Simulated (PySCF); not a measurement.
# IrSBr: relaxation and vibrations of the singlet

The task is one start of a wider search on IrSBr: the singlet, built as PBE0 minimum. It is relaxed, tested by its Hessian and followed downhill if it is a saddle.

Computed with PySCF 2.14.0. Level: PBE0, basis Ir def2-SVP with ECP60, S def2-SVP, Br def2-SVP, scalar-relativistic core potentials, no spin–orbit coupling, density fitting.

## Step 1: Starting geometry

3 atoms, charge 0, spin multiplicity 1.

Bond lengths: Ir1–S2 2.018 Å, Ir1–Br3 2.319 Å. Angles: S2–Ir1–Br3 157.8°.

Z-matrix (Å, degrees; charge 0 multiplicity 1):
```
Ir
S  1 2.0184
Br 1 2.3192 2 157.77
```

## Step 2: The SCF at the typed geometry

One driver script runs all steps and calls PySCF; scf.py shows how it sets up the SCF of each step. The optimiser is the driver's own. After this first run the driver tries any further starts and a stability analysis.

scf.py

```python
from pyscf import gto, scf, dft
mol = gto.M(atom='''
Ir     0.000000    -0.128971    -0.389064
S      0.000000     0.363562    -2.346438
Br     0.000000     0.198176     1.906926''',
    basis={'Ir': 'def2-SVP', 'S': 'def2-SVP', 'Br': 'def2-SVP'},
    ecp={'Ir': 'def2-SVP'},
    charge=0, spin=0)
mf = dft.RKS(mol, xc='PBE0')
mf.grids.atom_grid = (50, 194)
aux = {'Ir': 'def2-universal-JKFIT', 'S': 'def2-universal-JKFIT', 'Br': 'def2-universal-JKFIT'}
mf = mf.density_fit(auxbasis=aux)
mf.conv_tol = 1e-08
mf.diis_space = 10
mf.max_cycle = 60
mf.init_guess = 'minao'
mf.verbose = 4
mf.kernel()
```

Launch:

```
OMP_NUM_THREADS=2 python axn.py task.json out
```

Log:

```text
init E= -3063.04186993166
  HOMO = -0.576284951192932  LUMO = -0.525697845259775  gap/eV = 1.37655
cycle= 1 E= -3074.85825155185  delta_E= -11.8  |g|= 1.81  |ddm|= 8.33
  HOMO = 0.134024285353873  LUMO = 0.139592416069067  gap/eV = 0.15152
cycle= 2 E= -3065.38308745577  delta_E= 9.48  |g|= 4.53  |ddm|=   11
  HOMO = -0.316775431056219  LUMO = -0.237950402870141  gap/eV = 2.14494
cycle= 3 E= -3075.73111899576  delta_E= -10.3  |g|= 0.527  |ddm|= 10.6
  HOMO = -0.269534305126059  LUMO = -0.175266564300321  gap/eV = 2.56516
cycle= 4 E= -3075.80216594114  delta_E= -0.071  |g|= 0.165  |ddm|= 0.656
  HOMO = -0.26530554094992  LUMO = -0.164957744390815  gap/eV = 2.73060
cycle= 5 E= -3075.80139685651  delta_E= 0.000769  |g|= 0.167  |ddm|= 0.407
  HOMO = -0.272269534163886  LUMO = -0.173168255999726  gap/eV = 2.69668
cycle= 6 E= -3075.81063656941  delta_E= -0.00924  |g|= 0.0266  |ddm|= 0.228
  HOMO = -0.271946599652816  LUMO = -0.172932858881049  gap/eV = 2.69430
cycle= 7 E= -3075.81080929444  delta_E= -0.000173  |g|= 0.00773  |ddm|= 0.0327
  HOMO = -0.271950480693279  LUMO = -0.172753290057741  gap/eV = 2.69929
cycle= 8 E= -3075.8108186199  delta_E= -9.33e-06  |g|= 0.00414  |ddm|= 0.00775
  HOMO = -0.272077796032153  LUMO = -0.17280760621567  gap/eV = 2.70128
cycle= 9 E= -3075.81082175066  delta_E= -3.13e-06  |g|= 0.0026  |ddm|= 0.00362
  HOMO = -0.272182603733611  LUMO = -0.172853706135029  gap/eV = 2.70288
cycle= 10 E= -3075.81082366715  delta_E= -1.92e-06  |g|= 0.000822  |ddm|= 0.00356
  HOMO = -0.272254010685269  LUMO = -0.172901207867034  gap/eV = 2.70353
cycle= 11 E= -3075.81082406292  delta_E= -3.96e-07  |g|= 0.000155  |ddm|= 0.00258
  HOMO = -0.272256391075046  LUMO = -0.172901560011582  gap/eV = 2.70358
cycle= 12 E= -3075.81082414249  delta_E= -7.96e-08  |g|= 0.000107  |ddm|= 0.00109
  HOMO = -0.272253846082545  LUMO = -0.172895991861245  gap/eV = 2.70366
cycle= 13 E= -3075.81082425219  delta_E= -1.1e-07  |g|= 4.42e-05  |ddm|= 0.00263
  HOMO = -0.272254334149762  LUMO = -0.172896389507626  gap/eV = 2.70367
cycle= 14 E= -3075.81082426459  delta_E= -1.24e-08  |g|= 2.93e-05  |ddm|= 0.000953
  HOMO = -0.272255912268459  LUMO = -0.172896294404132  gap/eV = 2.70371
cycle= 15 E= -3075.81082426576  delta_E= -1.18e-09  |g|= 6.42e-06  |ddm|= 0.000265
  HOMO = -0.272255919180929  LUMO = -0.172896528345991  gap/eV = 2.70371
Extra cycle  E= -3075.81082426592  delta_E= -1.58e-10  |g|= 9.85e-06  |ddm|= 6.17e-05
converged SCF energy = -3075.81082426592
```

This step, with its further starts and checks, took 5.3 s on 2 threads of Arm Neoverse N1, shared host.

The test of internal stability found no lower closed-shell solution.

## Step 3: PBE0 minimum start, singlet: relaxation

The program finds Cs symmetry in the start, which this walk keeps. The walk stops when the largest gradient is under 0.0003 Eh/bohr and the energy has settled too.

Changes to scf.py since step 2:

```diff
@@ -3,3 +3,3 @@
-Ir     0.000000    -0.128971    -0.389064
-S      0.000000     0.363562    -2.346438
-Br     0.000000     0.198176     1.906926''',
+Ir     0.000000    -0.136794    -0.390367
+S      0.000000     0.355739    -2.347741
+Br     0.000000     0.190353     1.905623''',
@@ -16 +15,0 @@
-mf.init_guess = 'minao'
```

Energy and gradient, step by step:

| step | energy (Eh) | change (kJ/mol) | largest symmetric gradient (Eh/bohr) |
| --- | --- | --- | --- |
| 0 | -3075.810824 | 0.00 | 0.00017 |

The walk took 2.5 s.

Geometry (Å) and forces (eV/Å) at some steps:

```
step 0
Ir   0.000  -0.137  -0.390   0.000  -0.008  -0.005
S    0.000   0.356  -2.348   0.000   0.009   0.003
Br   0.000   0.190   1.906   0.000   0.000   0.002
```

After 0 steps and 0.0 kJ/mol it ends at Cs: Ir–Br 2.319 Å, Ir–S 2.018 Å; Br–Ir–S 157.8°.

## Step 4: Vibrations and properties at this point

On the finer grid the gradient is checked again; gradients at displacements of ±0.02 bohr then give force constants and infrared intensities.

Changes to scf.py since step 3:

```diff
@@ -10 +10 @@
-mf.grids.atom_grid = (50, 194)
+mf.grids.atom_grid = (75, 302)
@@ -13 +13 @@
-mf.conv_tol = 1e-08
+mf.conv_tol = 1e-10
```

The driver hands on the density of the step before, so the log starts near convergence.

SCF at the final geometry:

```text
init E= -3075.81084306019
  HOMO = -0.272256593896307  LUMO = -0.172899743650154  gap/eV = 2.70364
cycle= 1 E= -3075.81084306019  delta_E= -9.09e-13  |g|= 1.13e-06  |ddm|= 3.44e-06
  HOMO = -0.272256385059475  LUMO = -0.172899604380137  gap/eV = 2.70364
Extra cycle  E= -3075.81084306019  delta_E= 4.55e-12  |g|= 3.71e-06  |ddm|= 4.48e-06
converged SCF energy = -3075.81084306019
```

The whole step took 54 s.

Geometry: Cs; Ir–Br 2.319 Å, Ir–S 2.018 Å; Br–Ir–S 157.8°.

Harmonic modes (main isotopes):

```
symmetry  ω (cm⁻¹)  IR (km/mol)     type
      a'        41          0.2     bend
      a'       277         23.7  stretch
      a'       590         36.7  stretch
```

Every mode is real; the point is a minimum.

Properties at this point:

```
Dipole moment                                                   : 0.64 D
Highest occupied level                                          : -7.41 eV
Lowest empty level                                              : -4.70 eV
Rotational constants                                            : 1.652, 0.03423, 0.03353 cm⁻¹
Zero-point energy                                               : 5.4 kJ/mol
Principal polarisabilities                                      : 45.3, 47.5, 124.1 bohr³
Atomisation energy without zero-point energy                    : 671 kJ/mol
Principal traceless quadrupole moments about the centre of mass : -2.99, -2.76, 5.75 D Å
Entropy at 298.15 K and 1 bar                                   : 320.3 J/(mol K)
Heat capacity Cp at 298.15 K                                    : 53.1 J/(mol K)
Enthalpy at 298.15 K above 0 K                                  : 13.77 kJ/mol
Rotational symmetry number                                      : 1
```

Charges (e) and bond orders:

| atom | Mulliken | Löwdin | polar tensor | Mayer order to Ir1 |
| --- | --- | --- | --- | --- |
| Ir1 | 0.11 | -0.56 | 0.64 | – |
| S2 | 0.01 | 0.39 | -0.25 | 2.39 |
| Br3 | -0.11 | 0.17 | -0.39 | 1.20 |

Mulliken populations on Ir1 (outside its core potential): s 3.04, p 6.22, d 7.60, f 0.03.

## Step 5: A spin-polarised start

A stability analysis found the closed shell of the lowest minimum unstable towards spin polarisation, so the unrestricted solution is followed.

The program finds Cs symmetry in the start, which may break. The walk stops when the largest gradient is under 0.0003 Eh/bohr and the energy has settled too.

Changes to scf.py since step 4:

```diff
@@ -9,2 +9,2 @@
-mf = dft.RKS(mol, xc='PBE0')
-mf.grids.atom_grid = (75, 302)
+mf = dft.UKS(mol, xc='PBE0')
+mf.grids.atom_grid = (50, 194)
@@ -13 +13 @@
-mf.conv_tol = 1e-10
+mf.conv_tol = 1e-08
```

Steps of the walk:

| step | energy (Eh) | change (kJ/mol) | largest gradient (Eh/bohr) |
| --- | --- | --- | --- |
| 0 | -3075.812241 | 0.00 | 0.00976 |
| 1 | -3075.812465 | -0.59 | 0.00146 |
| 2 | -3075.812486 | -0.64 | 0.00084 |
| 3 | -3075.812546 | -0.80 | 0.00257 |
| 4 | -3075.812564 | -0.85 | 0.00189 |
| 5 | -3075.812578 | -0.88 | 0.00025 |
| 6 | -3075.812577 | -0.88 | 0.00005 |

The walk took 35 s.

It settles in Cs symmetry, 0.9 kJ/mol below the start, after 6 steps: Ir–Br 2.328 Å, Ir–S 2.037 Å; Br–Ir–S 151.2°.

## Step 6: Frequencies

As before: finer grid, then central differences.

Changes to scf.py since step 5:

```diff
@@ -3,3 +3,3 @@
-Ir     0.000000    -0.136794    -0.390367
-S      0.000000     0.355739    -2.347741
-Br     0.000000     0.190353     1.905623''',
+Ir    -0.000000    -0.173405    -0.388701
+S     -0.000000     0.433205    -2.332810
+Br     0.000000     0.263001     1.898212''',
@@ -10 +10 @@
-mf.grids.atom_grid = (50, 194)
+mf.grids.atom_grid = (75, 302)
@@ -13 +13 @@
-mf.conv_tol = 1e-08
+mf.conv_tol = 1e-10
```

SCF at the final geometry:

```text
init E= -3075.81257854942
[... the frontier-level lines of each cycle are left out ...]
cycle= 1 E= -3075.81257854944  delta_E= -1.55e-11  |g|= 2.95e-06  |ddm|= 1.13e-05
Extra cycle  E= -3075.81257854941  delta_E= 3.09e-11  |g|= 9.32e-06  |ddm|= 1.43e-05
converged SCF energy = -3075.81257854941  <S^2> = 0.59409432  2S+1 = 1.8374921
```

The whole step took 2.3 min on 2 threads of Arm Neoverse N1, shared host.

Geometry: Cs; Ir–Br 2.328 Å, Ir–S 2.037 Å; Br–Ir–S 151.9°.

Modes, for the most abundant isotopes:

```tsv
symmetry	ω (cm⁻¹)	IR (km/mol)	type
a'	52	0.4	bend
a'	270	20.5	stretch
a'	529	35.3	stretch
```

Every mode is real; the point is a minimum.

Properties at this point:

* Dipole moment: 0.49 D
* Highest occupied level: -7.52 eV
* Lowest empty level: -4.61 eV
* Rotational constants: 1.028, 0.03452, 0.0334 cm⁻¹
* Zero-point energy: 5.1 kJ/mol
* Principal polarisabilities: 45.3, 49.5, 123.4 bohr³
* Atomisation energy without zero-point energy: 676 kJ/mol
* Principal traceless quadrupole moments about the centre of mass: -2.14, -1.83, 3.97 D Å
* Entropy at 298.15 K and 1 bar: 320.9 J/(mol K)
* Heat capacity Cp at 298.15 K: 53.7 J/(mol K)
* Enthalpy at 298.15 K above 0 K: 13.84 kJ/mol
* Rotational symmetry number: 1
* Spin squared ⟨S²⟩: 0.594

Charges (e) and bond orders:

```
atom  Mulliken  Löwdin  polar tensor  spin (Mulliken)  Mayer order to Ir1
 Ir1      0.16   -0.50          0.68            -0.19                   –
  S2     -0.02    0.35         -0.27             0.34                2.34
 Br3     -0.14    0.15         -0.41            -0.15                1.20
```

Mulliken populations on Ir1 (outside its core potential): s 3.01, p 6.24, d 7.57, f 0.03.

## Step 7: All stationary points

| spin | group | bonds | imaginary modes (cm⁻¹) | ΔE (kJ/mol) | with zero-point energy |
| --- | --- | --- | --- | --- | --- |
| broken-symmetry (Ms = 0) | Cs | Ir–Br 2.328 Å, Ir–S 2.037 Å | none | 0.0 | 0.0 |
| singlet | Cs | Ir–Br 2.319 Å, Ir–S 2.018 Å | none | 4.6 | 4.9 |

## Step 8: Results

```
                                          quantity                                        value
                                           minimum                 broken-symmetry (Ms = 0), Cs
                                          geometry  Ir–Br 2.328 Å, Ir–S 2.037 Å; Br–Ir–S 151.9°
                                wavenumbers (cm⁻¹)                  52 (a'), 270 (a'), 529 (a')
                                     dipole moment                                       0.49 D
highest occupied, lowest empty level (either spin)                              -7.52, -4.61 eV
                        polar-tensor charge of Ir1                                      +0.68 e
                                 zero-point energy                                   5.1 kJ/mol
                               entropy at 298.15 K                              320.9 J/(mol K)
         atomisation energy (no zero-point energy)                                   676 kJ/mol
                                              ⟨S²⟩                                        0.594
```

What this shows: The PBE0 minimum start keeps its Cs symmetry and ends in a minimum. The determinant is spin-contaminated (⟨S²⟩ = 0.59 against 0.00), so it is no pure spin state. In the infrared the band at 529 cm⁻¹ (a', stretch) leads. Only this shape and spin were tried, so other structures or states may lie lower. The determinant is spin-contaminated (⟨S²⟩ = 0.59, pure value 0.00). With an element this heavy the missing spin–orbit coupling can shift these numbers.

The search up to here took 4.1 min.
